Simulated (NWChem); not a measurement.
System: C₂HF₃; SMILES C(=CF)(F)F

Computed with NWChem. Pople sets run with spherical d functions. Coordinates come from a PBE0/def2-SVP optimisation. Ions are spin-unrestricted doublets at the neutral geometry. Hybrids' shares of exact exchange are those that their runs print; pure functionals count as 0. The functionals differ in more than this share.

| row | share of exact exchange | ΔSCF ionisation energy minus −ε(HOMO) (eV) |
|---|---|---|
| PBE/6-31G* | 0.00 | 4.02 |
| B3LYP/6-31G* | 0.20 | withheld |
| M06-2X/6-31G* | 0.54 | 1.66 |
| Hartree-Fock/6-31G* | 1.00 | -1.11 |

Q: Fit a straight line of the last column on the one before it, predict the withheld value, and compare with the run.

A: 
1. Means of the 3 shown rows: x = 0.513, y = 1.523. Slope Σ(x − x̄)(y − ȳ)/Σ(x − x̄)² = -2.560/0.5011 = -5.108; intercept 4.145.
2. The shown rows scatter about the line by 0.193 (root mean square); the largest residual is +0.27, at M06-2X/6-31G*.
3. At x = 0.20 (B3LYP/6-31G*; inside the shown range) the line gives 3.12.
4. The run gives 3.08, -0.04 from the line, 0.2 times the scatter. The line crosses zero at a share of 0.81.
